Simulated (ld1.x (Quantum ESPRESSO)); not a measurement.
# Cd: generating and testing a PAW potential

Aim: build the potential from the settings below, then test how well it stands in for the atom: other configurations, scattering, ghost states and the plane-wave cutoff that it needs.

The numbers are computed with ld1.x (Quantum ESPRESSO) 7.5 (PBE, scalar-relativistic, spin-unpolarised reference atom).

### 1 The atom and the settings

Typed settings, in words:

```json
{
 "element": "cadmium (Cd, Z = 48)",
 "type": "PAW",
 "frozen core": "[Kr]",
 "valence charge": "12",
 "reference configuration": "4d10 5s2 5p0",
 "partial waves": "5s (bound): rcut 1.90, rcutus 2.45 bohr; 5s channel at 1.75 Ry: rcut 1.90, rcutus 2.45 bohr; 5p (bound, empty): rcut 1.95, rcutus 2.65 bohr; 5p channel at 2.45 Ry: rcut 1.95, rcutus 2.65 bohr; 4d (bound): rcut 0.85, rcutus 1.15 bohr; 4d channel at 0.15 Ry: rcut 0.85, rcutus 1.15 bohr; 4f channel at -0.05 Ry: rcut 2.25, rcutus 2.50 bohr; 4f channel at 2.1 Ry: rcut 2.25, rcutus 2.50 bohr",
 "local potential": "all-electron potential smoothed inside 1.45 bohr (lloc = -2)",
 "core correction": "Bessel-smoothed model core inside 0.95 bohr",
 "augmentation charge": "PSQ, inside the norm-conserving radii"
}
```

The nodes and maxima of the atom's own shells, from an earlier all-electron run, set the scale for the radii.

All-electron outer shells of the reference configuration (PBE, scalar-relativistic, ld1.x):

```json
{"shell": "4s", "level (eV)": "-105.92", "outermost node (bohr)": "0.43", "outermost maximum (bohr)": "0.79"}
{"shell": "4p", "level (eV)": "-66.97", "outermost node (bohr)": "0.43", "outermost maximum (bohr)": "0.84"}
{"shell": "4d", "level (eV)": "-11.73", "outermost node (bohr)": "0.42", "outermost maximum (bohr)": "0.98"}
{"shell": "5s", "level (eV)": "-5.66", "outermost node (bohr)": "1.07", "outermost maximum (bohr)": "2.35"}
{"shell": "5p", "level (eV)": "-1.18", "outermost node (bohr)": "1.20", "outermost maximum (bohr)": "3.33"}
```

### 2 Generation

Contents of Cd.in:

```
 &input
   title='Cd', zed=48., rel=1, dft='PBE', iswitch=3,
   config='[Kr] 4d10 4f-2 5s2 5p0',
   nld=4, rlderiv=2.90, eminld=-3.0, emaxld=5.0, deld=0.02
 /
 &inputp
   pseudotype=3, lpaw=.true., tm=.true., lloc=-2, rcloc=1.45,
   nlcc=.true., new_core_ps=.true., rcore=0.95,
   which_augfun='PSQ', rmatch_augfun_nc=.true.,
   file_pseudopw='Cd.UPF', file_wfcaegen='ae.wfc', file_wfcncgen='nc.wfc', file_beta='beta', file_chi='chi', file_wfcusgen='us.wfc'
 /
8
5S  1  0   2.00   0.00  1.90  2.45  0.0
5S  1  0   0.00   1.75  1.90  2.45  0.0
5P  2  1   0.00   0.00  1.95  2.65  0.0
5P  2  1   0.00   2.45  1.95  2.65  0.0
4D  3  2  10.00   0.00  0.85  1.15  0.0
4D  3  2   0.00   0.15  0.85  1.15  0.0
4F  4  3  -2.00  -0.05  2.25  2.50  0.0
4F  4  3  -2.00   2.10  2.25  2.50  0.0
 &test
   configts(1)='4d10 5s2 5p0'
 /
```

Started as:

```sh
$ ld1.x < Cd.in > Cd.out
```

The output, Cd.out (without the banner and most projector matrices):

```text
     Program LD1 v.7.5
     --------------------------- All-electron run ----------------------------

     Cd
     scalar relativistic calculation

     atomic number is 48.00
     dft =PBE   lsd =0 sic =0 latt =0  beta=0.20 tr2=1.0E-14
     Exchange-correlation= PBE
                           (   1   4   3   4   0   0   0)
     mesh =1239 r(mesh) =  99.86297 a.u. xmin = -7.00 dx = 0.01250
     1 Ry =  13.60569312 eV, c = 137.03599908

     n l     nl                  e(Ry)          e(Ha)          e(eV)
     1 0     1S 1( 2.00)     -1949.6083      -974.8042    -26525.7728
     2 0     2S 1( 2.00)      -289.4416      -144.7208     -3938.0529
     2 1     2P 1( 6.00)      -259.7080      -129.8540     -3533.5072
     3 0     3S 1( 2.00)       -53.9458       -26.9729      -733.9697
     3 1     3P 1( 6.00)       -44.1926       -22.0963      -601.2706
     4 0     4S 1( 2.00)        -7.7848        -3.8924      -105.9175
     4 1     4P 1( 6.00)        -4.9220        -2.4610       -66.9671
     3 2     3D 1(10.00)       -28.9318       -14.4659      -393.6377
     4 2     4D 1(10.00)        -0.8624        -0.4312       -11.7329
     5 0     5S 1( 2.00)        -0.4159        -0.2080        -5.6592
     5 1     5P 1( 0.00)        -0.0870        -0.0435        -1.1835

     final scf error:  7.0E-15 reached in  26 iterations

     Etot =  -11189.313619 Ry,   -5594.656809 Ha, -152238.367353 eV

     Ekin =   11643.488319 Ry,    5821.744159 Ha,  158417.728944 eV
     Encl =  -27054.241347 Ry,  -13527.120673 Ha, -368091.705440 eV
     Eh   =    4530.042769 Ry,    2265.021385 Ha,   61634.371750 eV
     Exc  =    -308.603360 Ry,    -154.301680 Ha,   -4198.762607 eV

     normalization and overlap integrals

     s(1S/1S) =  1.000000  <r> =   0.0304  <r2> =    0.0012  r(max) =   0.0196
     s(2S/2S) =  1.000000  <r> =   0.1317  <r2> =    0.0204  r(max) =   0.1112
     s(2P/2P) =  1.000000  <r> =   0.1149  <r2> =    0.0161  r(max) =   0.0888
     s(3S/3S) =  1.000000  <r> =   0.3583  <r2> =    0.1468  r(max) =   0.3259
     s(3P/3P) =  1.000000  <r> =   0.3571  <r2> =    0.1480  r(max) =   0.3178
     s(4S/4S) =  1.000000  <r> =   0.8791  <r2> =    0.8757  r(max) =   0.7916
     s(4P/4P) =  1.000000  <r> =   0.9602  <r2> =    1.0567  r(max) =   0.8427
     s(3D/3D) =  1.000000  <r> =   0.3347  <r2> =    0.1333  r(max) =   0.2668
     s(4D/4D) =  1.000000  <r> =   1.2895  <r2> =    2.0329  r(max) =   0.9790
     s(5S/5S) =  1.000000  <r> =   2.8995  <r2> =    9.7602  r(max) =   2.3486
     s(5P/5P) =  1.000000  <r> =   4.5624  <r2> =   25.1869  r(max) =   3.3328

     ------------------------ End of All-electron run ------------------------

     --------------------- Generating PAW atomic setup --------------------

      Generating local potential from pseudized AE potential:
      Matching radius rcloc =   1.4500
      Enforcing V''(0)=0 (lloc=-2)

      Local pseudo, rcloc= 1.461 Estimated cut-off energy=    15.23 Ry

      Computing core charge for nlcc:

       r > 0.95 : true rho core
      Core charge pseudized with two Bessel functions
      Integrated core pseudo-charge :  11.70
      Wfc-us  5S rcutus= 2.469  Estimated cut-off energy=     7.42 Ry
      Wfc-us  5S rcutus= 2.469  Estimated cut-off energy=    12.46 Ry
      Wfc-us  5P rcutus= 2.661  Estimated cut-off energy=    10.22 Ry
      Wfc-us  5P rcutus= 2.661  Estimated cut-off energy=    16.70 Ry
      Wfc-us  4D rcutus= 1.137  Estimated cut-off energy=    87.24 Ry
      Wfc-us  4D rcutus= 1.137  Estimated cut-off energy=    89.65 Ry
      Wfc-us  4F rcutus= 2.469  Estimated cut-off energy=    22.72 Ry
      Wfc-us  4F rcutus= 2.469  Estimated cut-off energy=    25.22 Ry

     Required augmentation: PSQ   radius:    2.650000

     Q pseudized with Bessel functions
     Expected ecutrho=     596.7957 due to l1=  2   l2=  3

     Estimated PAW energy = -381.832741 Ryd

     The PAW screened D coefficients
     1.30850     1.48961     0.00000     0.00000     0.00000     0.00000
     0.00000     0.00000
     1.48961     1.74745     0.00000     0.00000     0.00000     0.00000
     0.00000     0.00000
     0.00000     0.00000     0.18339     0.38010     0.00000     0.00000
     0.00000     0.00000
     0.00000     0.00000     0.38010     0.84523     0.00000     0.00000
     0.00000     0.00000
     0.00000     0.00000     0.00000     0.00000    -2.90404    -2.17660
     0.00000     0.00000
     0.00000     0.00000     0.00000     0.00000    -2.17660    -1.63196
     0.00000     0.00000
     0.00000     0.00000     0.00000     0.00000     0.00000     0.00000
    -0.01287    -0.01909
     0.00000     0.00000     0.00000     0.00000     0.00000     0.00000
    -0.01909     0.03067

     The PAW descreened D coefficients (US)
     0.60607     0.59613     0.00000     0.00000     0.00000     0.00000
     0.00000     0.00000
     0.59613     0.60032     0.00000     0.00000     0.00000     0.00000
     0.00000     0.00000
     0.00000     0.00000     0.19200     0.31608     0.00000     0.00000
     0.00000     0.00000
     0.00000     0.00000     0.31608     0.51661     0.00000     0.00000
     0.00000     0.00000
     0.00000     0.00000     0.00000     0.00000    -2.86761    -2.13683
     0.00000     0.00000
     0.00000     0.00000     0.00000     0.00000    -2.13683    -1.59248
     0.00000     0.00000
     0.00000     0.00000     0.00000     0.00000     0.00000     0.00000
     0.12596     0.17328
     0.00000     0.00000     0.00000     0.00000     0.00000     0.00000
     0.17328     0.41553

     ------------------- End of pseudopotential generation -------------------

     [... the all-electron block is printed once more ...]


     Computing logarithmic derivative in   2.88657
     Computing logarithmic derivative in   2.88657
     Computing the partial wave expansion
     R is outside the sphere for l=    0 j= 0.00
     R is outside the sphere for l=    0 j= 0.00
     R is outside the sphere for l=    1 j= 0.00
     R is outside the sphere for l=    1 j= 0.00
     R is outside the sphere for l=    2 j= 0.00
     R is outside the sphere for l=    2 j= 0.00
     R is outside the sphere for l=    3 j= 0.00
     R is outside the sphere for l=    3 j= 0.00

     ---------------------- Testing the pseudopotential ----------------------

     Cd
     scalar relativistic calculation

     atomic number is 48.00   valence charge is 12.00
     dft = SLA  PW   PBX  PBC   lsd =0 sic =0 latt =0  beta=0.20 tr2=1.0E-14
     mesh =1239 r(mesh) =  99.86297 xmin = -7.00 dx = 0.01250

     n l     nl             e AE (Ry)        e PS (Ry)    De AE-PS (Ry)
     3 2     4D   1(10.00)       -0.86235       -0.86237        0.00001
     1 0     5S   1( 2.00)       -0.41595       -0.41595        0.00000
     2 1     5P   1( 0.00)       -0.08698       -0.08698       -0.00000

     eps = 2.0E-15  iter =  4

     Etot =  -11189.313619 Ry,   -5594.656809 Ha, -152238.367353 eV
     Etotps =  -381.832820 Ry,    -190.916410 Ha,   -5195.100172 eV

     Ekin =     187.450355 Ry,      93.725177 Ha,    2550.392005 eV
     Encl =    -348.405755 Ry,    -174.202877 Ha,   -4740.301781 eV
     Ehrt =      87.725914 Ry,      43.862957 Ha,    1193.571867 eV
     Ecxc =    -308.603334 Ry,    -154.301667 Ha,   -4198.762263 eV
     (Ecc =     -22.484226 Ry,     -11.242113 Ha,    -305.913485 eV)

     ---------------------- End of pseudopotential test ----------------------
```

Run time: 2.2 s. Hardware: 1 thread of Neoverse-V1, shared host. This counts the later configuration tests of the new file too.

Partial waves on a coarse radial grid (AE all-electron, PS pseudo):

```
r (bohr)    4d AE   4d PS    5p AE   5p PS
   0.132  -0.3537  0.0145  -0.0047  0.0025
   0.265  -0.4350  0.1047   0.1072  0.0101
   0.398  -0.0601  0.2949   0.0208  0.0226
   0.530   0.3712  0.5400  -0.0983  0.0393
   0.663   0.6912  0.7647  -0.1652  0.0602
   0.795   0.8704  0.9047  -0.1709  0.0844
   0.928   0.9393  0.9515  -0.1331  0.1114
   1.060   0.9350  0.9360  -0.0723  0.1404
   1.193   0.8886  0.8886  -0.0019  0.1711
   1.325   0.8217  0.8217   0.0685  0.2023
   1.458   0.7462  0.7462   0.1354  0.2339
   1.590   0.6706  0.6706   0.1954  0.2650
   1.723   0.5979  0.5979   0.2490  0.2954
   1.855   0.5310  0.5310   0.2951  0.3243
   1.988   0.4697  0.4697   0.3350  0.3518
   2.120   0.4151  0.4151   0.3685  0.3772
   2.252   0.3663  0.3663   0.3965  0.4003
   2.385   0.3227  0.3227   0.4199  0.4210
   2.518   0.2841  0.2841   0.4388  0.4389
   2.650   0.2503  0.2503   0.4537  0.4537
   2.782   0.2205  0.2205   0.4651  0.4651
   2.915   0.1940  0.1940   0.4736  0.4736
   3.048   0.1707  0.1707   0.4794  0.4794
   3.180   0.1504  0.1504   0.4827  0.4827
   3.312   0.1324  0.1324   0.4840  0.4840
   3.445   0.1165  0.1165   0.4835  0.4835
```

[end of part 1 of 2]
